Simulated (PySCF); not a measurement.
# C2H9BNP: core binding energies at several levels of theory, part 3 of 4

PySCF 2.14.0. Atoms count from 0.

## (8) Core holes by ΔSCF: SCAN, X2C

Job settings and geometry (Å):

```
{"job": {"kind": "xps", "basis": "pcX-1"}, "charge": 0, "multiplicity": 1}
C     -1.312141    -1.979331     0.948539
C     -0.711827    -0.788066     1.087329
B     -1.143150     0.464495     0.267570
N     -0.474769     1.682456     0.396634
P      2.267360     0.867584    -1.277520
H     -1.011695    -2.864836     1.519785
H     -2.142211    -2.112805     0.245533
H      0.114948    -0.719233     1.809559
H     -2.069361     0.397936    -0.513478
H     -0.720207     2.508563    -0.131970
H      0.318149     1.822317     1.010976
H      1.286047     0.882346    -2.313043
H      1.825203    -0.387035    -0.761303
H      3.265127     0.273819    -2.112576
```

With the program's defaults for keys left out, this is: delta-SCF UKS SCAN, pcX-1 on the ionised atom, pcseg-1 elsewhere, spin-free X2C.

What it wrote:

```text
ground state, core basis on atom 0 (C), 129 functions
  cycle   1  E = -503.19869890  |g| = 5.01e-01
  cycle   2  E = -503.14941841  |g| = 6.62e-01
  cycle   3  E = -503.26214787  |g| = 1.43e-01
  cycle   4  E = -503.26788778  |g| = 3.29e-02
  cycle   5  E = -503.26811102  |g| = 1.54e-02
  cycle   6  E = -503.26816790  |g| = 5.70e-03
  cycle   7  E = -503.26817345  |g| = 1.44e-03
  cycle   8  E = -503.26817663  |g| = 3.78e-04
  E(ground) = -503.29863125 Eh
hole in C 1s of atom 0
  cycle   1  E = -492.02321414  |g| = 1.50e+00
  cycle   2  E = -490.18412609  |g| = 2.02e+00
  cycle   3  E = -492.35029697  |g| = 6.08e-01
  cycle   4  E = -492.52616725  |g| = 3.85e-01
  cycle   5  E = -492.58555911  |g| = 1.82e-01
  cycle   6  E = -492.59842702  |g| = 9.05e-02
  cycle   7  E = -492.60264049  |g| = 2.22e-02
  cycle   8  E = -492.60299199  |g| = 5.65e-03
  cycle   9  E = -492.60302573  |g| = 3.12e-03
  cycle  10  E = -492.60303904  |g| = 2.01e-03
  cycle  11  E = -492.60304484  |g| = 1.00e-03
  cycle  12  E = -492.60304744  |g| = 3.82e-04
  E(ion) = -492.63293946 Eh   <S^2> = 0.7967   hole on atom = 1.000   binding energy = 290.228 eV
ground state, core basis on atom 1 (C), 129 functions
  cycle   1  E = -503.26720433  |g| = 6.05e-02
  cycle   2  E = -503.26361787  |g| = 1.27e-01
  cycle   3  E = -503.26809590  |g| = 7.80e-03
  cycle   4  E = -503.26811050  |g| = 4.44e-03
  cycle   5  E = -503.26811498  |g| = 1.59e-03
  cycle   6  E = -503.26811578  |g| = 3.83e-04
  E(ground) = -503.29898439 Eh
hole in C 1s of atom 1
  cycle   1  E = -492.04570735  |g| = 1.50e+00
  cycle   2  E = -489.92513037  |g| = 2.07e+00
  cycle   3  E = -492.28627475  |g| = 6.89e-01
  cycle   4  E = -492.52678484  |g| = 4.19e-01
  cycle   5  E = -492.59726817  |g| = 1.80e-01
  cycle   6  E = -492.61350145  |g| = 6.12e-02
  cycle   7  E = -492.61531872  |g| = 2.16e-02
  cycle   8  E = -492.61564707  |g| = 6.99e-03
  cycle   9  E = -492.61572069  |g| = 4.11e-03
  cycle  10  E = -492.61576547  |g| = 2.72e-03
  cycle  11  E = -492.61578738  |g| = 1.19e-03
  cycle  12  E = -492.61579226  |g| = 6.36e-04
  cycle  13  E = -492.61579378  |g| = 2.73e-04
  E(ion) = -492.64521997 Eh   <S^2> = 0.8097   hole on atom = 1.000   binding energy = 289.904 eV
ground state, core basis on atom 2 (B), 129 functions
  cycle   1  E = -503.26668902  |g| = 3.95e-02
  cycle   2  E = -503.26568894  |g| = 6.82e-02
  cycle   3  E = -503.26697256  |g| = 1.11e-02
  cycle   4  E = -503.26699958  |g| = 5.55e-03
  cycle   5  E = -503.26700928  |g| = 1.24e-03
  cycle   6  E = -503.26700940  |g| = 2.83e-04
  E(ground) = -503.29851058 Eh
hole in B 1s of atom 2
  cycle   1  E = -495.68322672  |g| = 1.17e+00
  cycle   2  E = -493.82750099  |g| = 1.78e+00
  cycle   3  E = -495.90059282  |g| = 5.22e-01
  cycle   4  E = -496.04871434  |g| = 2.68e-01
  cycle   5  E = -496.05700977  |g| = 2.37e-01
  cycle   6  E = -496.08957919  |g| = 4.56e-02
  cycle   7  E = -496.09093698  |g| = 2.30e-02
  cycle   8  E = -496.09130932  |g| = 1.03e-02
  cycle   9  E = -496.09146188  |g| = 7.76e-03
  cycle  10  E = -496.09156463  |g| = 5.42e-03
  cycle  11  E = -496.09163275  |g| = 3.13e-03
  cycle  12  E = -496.09166025  |g| = 1.65e-03
  cycle  13  E = -496.09166782  |g| = 9.48e-04
  cycle  14  E = -496.09167157  |g| = 5.75e-04
  cycle  15  E = -496.09167317  |g| = 3.56e-04
  E(ion) = -496.12376898 Eh   <S^2> = 0.8353   hole on atom = 1.000   binding energy = 195.235 eV
ground state, core basis on atom 3 (N), 129 functions
  cycle   1  E = -503.26841533  |g| = 3.57e-02
  cycle   2  E = -503.26782946  |g| = 6.00e-02
  cycle   3  E = -503.26862705  |g| = 4.81e-03
  cycle   4  E = -503.26863040  |g| = 3.17e-03
  cycle   5  E = -503.26863341  |g| = 6.24e-04
  cycle   6  E = -503.26863244  |g| = 7.57e-05
  E(ground) = -503.29719293 Eh
hole in N 1s of atom 3
  cycle   1  E = -487.68536299  |g| = 1.86e+00
  cycle   2  E = -486.72089690  |g| = 2.14e+00
  cycle   3  E = -488.24851249  |g| = 5.04e-01
  cycle   4  E = -488.27169697  |g| = 4.03e-01
  cycle   5  E = -488.37669396  |g| = 1.07e-01
  cycle   6  E = -488.38299943  |g| = 3.66e-02
  cycle   7  E = -488.38373279  |g| = 8.41e-03
  cycle   8  E = -488.38377015  |g| = 4.04e-03
  cycle   9  E = -488.38377933  |g| = 1.02e-03
  cycle  10  E = -488.38378086  |g| = 3.62e-04
  E(ion) = -488.41166274 Eh   <S^2> = 0.7636   hole on atom = 1.000   binding energy = 405.056 eV
ground state, core basis on atom 4 (P), 141 functions
  cycle   1  E = -503.38347922  |g| = 2.16e-01
  cycle   2  E = -503.38287509  |g| = 6.69e-02
  cycle   3  E = -503.38166015  |g| = 9.78e-02
  cycle   4  E = -503.38395456  |g| = 9.65e-03
  cycle   5  E = -503.38397885  |g| = 4.69e-03
  cycle   6  E = -503.38398331  |g| = 1.82e-03
  cycle   7  E = -503.38398267  |g| = 9.07e-05
  E(ground) = -503.38344930 Eh
hole in P 1s of atom 4
  cycle   1  E = -423.22934830  |g| = 4.71e+00
  cycle   2  E = -419.50712096  |g| = 2.63e+00
  cycle   3  E = -401.32368613  |g| = 3.09e+00
  cycle   4  E = -424.28034746  |g| = 3.45e-01
  cycle   5  E = -424.29521279  |g| = 3.23e-01
  cycle   6  E = -424.34352679  |g| = 1.42e-01
  cycle   7  E = -424.35401410  |g| = 5.03e-02
  cycle   8  E = -424.35548497  |g| = 7.93e-03
  cycle   9  E = -424.35550650  |g| = 5.07e-03
  cycle  10  E = -424.35551953  |g| = 9.42e-04
  cycle  11  E = -424.35551960  |g| = 4.49e-04
  E(ion) = -424.35717625 Eh   <S^2> = 0.7520   hole on atom = 1.000   binding energy = 2150.414 eV
hole in P 2p of atom 4
  cycle   1  E = -497.96436143  |g| = 1.37e+00
  cycle   2  E = -494.05054912  |g| = 1.93e+00
  cycle   3  E = -495.16458084  |g| = 1.53e+00
  cycle   4  E = -498.29181638  |g| = 2.44e-01
  cycle   5  E = -498.27593707  |g| = 3.06e-01
  cycle   6  E = -498.32808931  |g| = 8.33e-02
  cycle   7  E = -498.33159679  |g| = 3.32e-02
  cycle   8  E = -498.33234280  |g| = 1.62e-02
  cycle   9  E = -498.33246562  |g| = 6.83e-03
  cycle  10  E = -498.33249261  |g| = 1.71e-03
  cycle  11  E = -498.33249427  |g| = 4.81e-04
  E(ion) = -498.34357239 Eh   <S^2> = 0.7533   hole on atom = 1.002   binding energy = 137.142 eV
  2p3/2 = 136.930 eV   2p1/2 = 137.819 eV
```

Wall time 37 s (1 thread of Arm Neoverse V1, shared host); peak memory 0.53 GiB.

The holes in one table. −ε is the ground-state orbital energy:

| hole | stands for | ΔSCF (eV; 2p as the shell's mean) | −ε (eV) | ⟨S²⟩ |
| --- | --- | --- | --- | --- |
| C1s on C0 | C0 | 290.23 | 273.6 | 0.797 |
| C1s on C1 | C1 | 289.90 | 273.0 | 0.810 |
| B1s on B2 | B2 | 195.23 | 179.4 | 0.835 |
| N1s on N3 | N3 | 405.06 | 385.9 | 0.764 |
| P1s on P4 | P4 | 2150.41 | 2092.6 | 0.752 |
| P2p on P4 | P4 | 137.23 | 125.7 | 0.753 |

With the spin-orbit splitting: P4 2p3/2 136.93, 2p1/2 137.82 eV. The table gives each 2p level as the mean over the whole 2p shell (two parts 2p3/2, one part 2p1/2), which differs a little from the single hole in the log.

## (9) Core-electron binding energies: SCAN, X2C

Settings changed since step 8:

```diff
@@ -1,2 +1,2 @@
-{"job": {"kind": "xps", "basis": "pcX-1"}, "charge": 0, "multiplicity": 1}
+{"job": {"kind": "xps", "basis": "def2-TZVP"}, "charge": 0, "multiplicity": 1}
 C     -1.312141    -1.979331     0.948539
```

Level: delta-SCF UKS SCAN, def2-TZVP on the ionised atom, pcseg-1 elsewhere, spin-free X2C.

What it wrote:

```text
ground state, core basis on atom 0 (C), 136 functions
  cycle   1  E = -503.21434275  |g| = 5.09e-01
  cycle   2  E = -503.15946499  |g| = 6.81e-01
  cycle   3  E = -503.28128231  |g| = 1.37e-01
  cycle   4  E = -503.28650050  |g| = 3.60e-02
  cycle   5  E = -503.28679581  |g| = 1.38e-02
  cycle   6  E = -503.28683707  |g| = 5.98e-03
  cycle   7  E = -503.28684701  |g| = 1.66e-03
  cycle   8  E = -503.28684756  |g| = 4.33e-04
  E(ground) = -503.31780967 Eh
hole in C 1s of atom 0
  cycle   1  E = -492.04065103  |g| = 1.46e+00
  cycle   2  E = -490.21513225  |g| = 1.88e+00
  cycle   3  E = -492.31742703  |g| = 6.50e-01
  cycle   4  E = -492.53822642  |g| = 3.61e-01
  cycle   5  E = -492.58861544  |g| = 1.85e-01
  cycle   6  E = -492.60274194  |g| = 8.76e-02
  cycle   7  E = -492.60676287  |g| = 2.62e-02
  cycle   8  E = -492.60726062  |g| = 5.69e-03
  cycle   9  E = -492.60729811  |g| = 3.40e-03
  cycle  10  E = -492.60731604  |g| = 2.08e-03
  cycle  11  E = -492.60732434  |g| = 1.13e-03
  cycle  12  E = -492.60732705  |g| = 4.43e-04
  E(ion) = -492.63736861 Eh   <S^2> = 0.7950   hole on atom = 1.000   binding energy = 290.630 eV
ground state, core basis on atom 1 (C), 136 functions
  cycle   1  E = -503.28615968  |g| = 3.37e-02
  cycle   2  E = -503.28493524  |g| = 7.42e-02
  cycle   3  E = -503.28647385  |g| = 4.20e-03
  cycle   4  E = -503.28647723  |g| = 2.55e-03
  cycle   5  E = -503.28647834  |g| = 9.82e-04
  cycle   6  E = -503.28647863  |g| = 2.97e-04
  E(ground) = -503.31779515 Eh
hole in C 1s of atom 1
  cycle   1  E = -492.06305013  |g| = 1.47e+00
  cycle   2  E = -489.95184299  |g| = 1.95e+00
  cycle   3  E = -492.24615577  |g| = 7.34e-01
  cycle   4  E = -492.53444929  |g| = 4.08e-01
  cycle   5  E = -492.60101823  |g| = 1.78e-01
  cycle   6  E = -492.61794473  |g| = 5.60e-02
  cycle   7  E = -492.61953718  |g| = 2.29e-02
  cycle   8  E = -492.61990036  |g| = 7.20e-03
  cycle   9  E = -492.61998078  |g| = 4.54e-03
  cycle  10  E = -492.62003447  |g| = 2.96e-03
  cycle  11  E = -492.62005835  |g| = 1.42e-03
  cycle  12  E = -492.62006720  |g| = 7.42e-04
  cycle  13  E = -492.62006974  |g| = 3.61e-04
  E(ion) = -492.64962465 Eh   <S^2> = 0.8088   hole on atom = 1.000   binding energy = 290.296 eV
ground state, core basis on atom 2 (B), 136 functions
  cycle   1  E = -503.28065920  |g| = 3.40e-02
  cycle   2  E = -503.28002294  |g| = 5.49e-02
  cycle   3  E = -503.28085271  |g| = 1.22e-02
  cycle   4  E = -503.28089149  |g| = 3.86e-03
  cycle   5  E = -503.28089573  |g| = 1.19e-03
  cycle   6  E = -503.28089438  |g| = 1.34e-04
  E(ground) = -503.31236816 Eh
hole in B 1s of atom 2
  cycle   1  E = -495.69450441  |g| = 1.15e+00
  cycle   2  E = -493.86587037  |g| = 1.66e+00
  cycle   3  E = -495.85731341  |g| = 5.77e-01
  cycle   4  E = -496.05307132  |g| = 2.53e-01
  cycle   5  E = -496.05809480  |g| = 2.37e-01
  cycle   6  E = -496.09014384  |g| = 5.51e-02
  cycle   7  E = -496.09207127  |g| = 2.41e-02
  cycle   8  E = -496.09245753  |g| = 9.53e-03
  cycle   9  E = -496.09260266  |g| = 7.29e-03
  cycle  10  E = -496.09271748  |g| = 5.22e-03
  cycle  11  E = -496.09279303  |g| = 3.53e-03
  cycle  12  E = -496.09283053  |g| = 1.66e-03
  cycle  13  E = -496.09283868  |g| = 8.66e-04
  cycle  14  E = -496.09284128  |g| = 5.93e-04
  cycle  15  E = -496.09284419  |g| = 3.42e-04
  E(ion) = -496.12546425 Eh   <S^2> = 0.8271   hole on atom = 1.000   binding energy = 195.566 eV
ground state, core basis on atom 3 (N), 136 functions
  cycle   1  E = -503.29694122  |g| = 1.14e-02
  cycle   2  E = -503.29693301  |g| = 1.00e-02
  cycle   3  E = -503.29694585  |g| = 6.20e-03
  cycle   4  E = -503.29695406  |g| = 1.33e-03
  cycle   5  E = -503.29695470  |g| = 3.92e-04
  E(ground) = -503.32602420 Eh
hole in N 1s of atom 3
  cycle   1  E = -487.71243771  |g| = 1.80e+00
  cycle   2  E = -486.76658865  |g| = 1.98e+00
  cycle   3  E = -488.22966177  |g| = 5.54e-01
  cycle   4  E = -488.28959877  |g| = 3.95e-01
  cycle   5  E = -488.38779266  |g| = 1.16e-01
  cycle   6  E = -488.39529200  |g| = 3.69e-02
  cycle   7  E = -488.39601237  |g| = 8.38e-03
  cycle   8  E = -488.39605138  |g| = 4.20e-03
  cycle   9  E = -488.39606131  |g| = 1.09e-03
  cycle  10  E = -488.39606277  |g| = 3.98e-04
  E(ion) = -488.42395142 Eh   <S^2> = 0.7632   hole on atom = 1.000   binding energy = 405.506 eV
ground state, core basis on atom 4 (P), 138 functions
  cycle   1  E = -503.30350492  |g| = 3.79e-02
  cycle   2  E = -503.30341279  |g| = 3.86e-02
  cycle   3  E = -503.30396128  |g| = 6.18e-03
  cycle   4  E = -503.30396501  |g| = 1.75e-03
  cycle   5  E = -503.30396435  |g| = 7.39e-04
  cycle   6  E = -503.30396589  |g| = 1.33e-04
  E(ground) = -503.30506007 Eh
hole in P 1s of atom 4
  cycle   1  E = -423.12670919  |g| = 3.19e+00
  cycle   2  E = -419.09754485  |g| = 2.39e+00
  cycle   3  E = -409.56417584  |g| = 2.79e+00
  cycle   4  E = -424.01092945  |g| = 3.93e-01
  cycle   5  E = -424.09007114  |g| = 2.32e-01
  cycle   6  E = -424.11829409  |g| = 1.18e-01
  cycle   7  E = -424.12383710  |g| = 7.22e-02
  cycle   8  E = -424.12675406  |g| = 1.38e-02
  cycle   9  E = -424.12684540  |g| = 7.22e-03
  cycle  10  E = -424.12687337  |g| = 1.47e-03
  cycle  11  E = -424.12687477  |g| = 5.05e-04
  cycle  12  E = -424.12687474  |g| = 2.09e-04
  E(ion) = -424.13001448 Eh   <S^2> = 0.7519   hole on atom = 1.000   binding energy = 2154.463 eV
hole in P 2p of atom 4
  cycle   1  E = -497.87905811  |g| = 1.32e+00
  cycle   2  E = -493.65515015  |g| = 1.95e+00
  cycle   3  E = -495.03702312  |g| = 1.54e+00
  cycle   4  E = -498.20012572  |g| = 2.37e-01
  cycle   5  E = -498.18423295  |g| = 3.12e-01
  cycle   6  E = -498.23882397  |g| = 8.05e-02
  cycle   7  E = -498.24211541  |g| = 3.69e-02
  cycle   8  E = -498.24308570  |g| = 1.60e-02
  cycle   9  E = -498.24320382  |g| = 6.71e-03
  cycle  10  E = -498.24322685  |g| = 1.59e-03
  cycle  11  E = -498.24322757  |g| = 4.75e-04
  E(ion) = -498.25709721 Eh   <S^2> = 0.7533   hole on atom = 1.002   binding energy = 137.362 eV
  2p3/2 = 137.154 eV   2p1/2 = 138.029 eV
```

Run time: 43 s. Hardware: 1 thread of Arm Neoverse V1, shared host; peak memory 0.53 GiB.

The holes in one table. −ε is the ground-state orbital energy:

| hole | stands for | ΔSCF (eV; 2p as the shell's mean) | −ε (eV) | ⟨S²⟩ |
| --- | --- | --- | --- | --- |
| C1s on C0 | C0 | 290.63 | 273.6 | 0.795 |
| C1s on C1 | C1 | 290.30 | 273.0 | 0.809 |
| B1s on B2 | B2 | 195.57 | 179.5 | 0.827 |
| N1s on N3 | N3 | 405.51 | 385.9 | 0.763 |
| P1s on P4 | P4 | 2154.46 | 2093.8 | 0.752 |
| P2p on P4 | P4 | 137.45 | 125.8 | 0.753 |

With the spin-orbit splitting: P4 2p3/2 137.15, 2p1/2 138.03 eV. The table gives each 2p level as the mean over the whole 2p shell (two parts 2p3/2, one part 2p1/2), which differs a little from the single hole in the log.

(Continued in part 4 of 4.)
